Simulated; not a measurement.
**CH₆FGe radical (built from SMILES CF.[GeH3]): search for a transition state**

Aim: find the saddle point of a halogen abstraction that is to form F1–Ge3 and break F1–C2, prove it by its vibrations, and relax downhill on both sides to see what it joins.

The runs use an electronic-structure code, Gaussian basis; PBE0-D4, def2-SVP first, then def2-TZVP.

152 further runs of the same task are left out: 152 set aside as unsound or not needed. Runs told in other sessions of the task aren't counted.

**1. Starting geometry**

The guess: 9 atoms, charge 0, spin multiplicity 2.

Atoms are counted from 1 here; the program's logs count them from 0.

Bond lengths: C2–H4 1.071 Å, C2–H5 1.071 Å, C2–H6 1.071 Å, Ge3–H7 1.516 Å, Ge3–H8 1.552 Å, Ge3–H9 1.516 Å. Angles: H4–C2–H5 118.2°, H4–C2–H6 118.2°, H5–C2–H6 118.2°, H7–Ge3–H8 107.0°, H7–Ge3–H9 107.1°, H8–Ge3–H9 107.0°.

Coordinates:

```xyz
9

F    -0.2072    0.3414   -0.0383
C    -0.6812    0.8041   -1.8220
Ge    0.5471   -0.5906    1.7582
H    -0.3438    1.8203   -1.8035
H    -0.0738    0.0777   -2.3231
H    -1.7330    0.6182   -1.7445
H     1.9618   -0.6737    1.2187
H     0.6549   -0.4826    3.3030
H    -0.1248   -1.9148    1.4514
```

Distances that are to change: F1–Ge3 2.16 Å, F1–C2 1.90 Å.

**2. Relaxing the guess with the reacting distances held**

Input file hold/in.yaml:

```yaml
crystal:
  periodic: [false, false, false]
  atoms:
    - {symbol: F, position_ang: [-0.207200, 0.341400, -0.038300]}
    - {symbol: C, position_ang: [-0.681200, 0.804100, -1.822000]}
    - {symbol: Ge, position_ang: [0.547100, -0.590600, 1.758200]}
    - {symbol: H, position_ang: [-0.343800, 1.820300, -1.803500]}
    - {symbol: H, position_ang: [-0.073800, 0.077700, -2.323100]}
    - {symbol: H, position_ang: [-1.733000, 0.618200, -1.744500]}
    - {symbol: H, position_ang: [1.961800, -0.673700, 1.218700]}
    - {symbol: H, position_ang: [0.654900, -0.482600, 3.303000]}
    - {symbol: H, position_ang: [-0.124800, -1.914800, 1.451400]}
basis:
  gaussian: {orbitals: def2-SVP}
magnetization: {spin_polarized: true, initial_magnetization: 1}
hamiltonian: {xc: pbe0, dispersion: d4}
relax: {f_tol: 0.04, max_steps: 150, escape_saddle: false, constraints: [{distance: [0, 2]}, {distance: [0, 1]}]}
```

The run is started by

```
$ dft run in.yaml --threads 8 --pin off --events-out ev --progress --plain --max-ram 19148MiB
```

The runs that follow: Force constants to start from; Saddle search in the small basis; Saddle search in triple zeta; Vibrations at the point found; Relaxing after a step of 0.30 Å one way along the mode; Relaxing after a step of 0.30 Å the other way along the mode.

Before running it: what results should come out? Wanted: imaginary mode; barrier from the start side; barrier from the end side; energy of the step; pairs that change; zero-point energy at the saddle.

As calculated:

| quantity | value |
| --- | --- |
| imaginary mode | 787i cm⁻¹ |
| barrier from the start side | 98.7 kJ/mol |
| barrier from the end side | 156.4 kJ/mol |
| energy of the step | -57.7 kJ/mol |
| pairs that change | F1–Ge3 formed, F1–C2 broken |
| zero-point energy at the saddle | 1.560 eV |

What this shows: The point has a single imaginary mode (787i cm⁻¹), as a transition state must. It joins the planned start and end. At PBE0-D4/def2-TZVP the electronic barrier is 98.7 kJ/mol, about 40 kT at 298 K, and the step runs 57.7 kJ/mol downhill. Lower complexes than these ends may exist.

Timing: 160 of the runs behind this (inputs of 4 to 9 atoms) took 0.1 s to 2.2 min of wall time each (median 1 s), on 8 threads of Arm Neoverse V1. Of these: PBE0-D4/def2-SVP (5 runs, 9 atoms), 0.7 to 29 s each; PBE0-D4/def2-TZVP relaxation (4 runs, 4 to 5 atoms), 0.75 to 1.6 s each; PBE0-D4/def2-TZVP vibrational analysis (7 runs, 4 to 9 atoms), 1.3 to 45 s each; PBE0-D4/def2-TZVP (2 runs, 9 atoms), 15 s to 2 min each. This isn't a like-for-like benchmark. The hosts were shared, so the times are rough. The program was a development build.
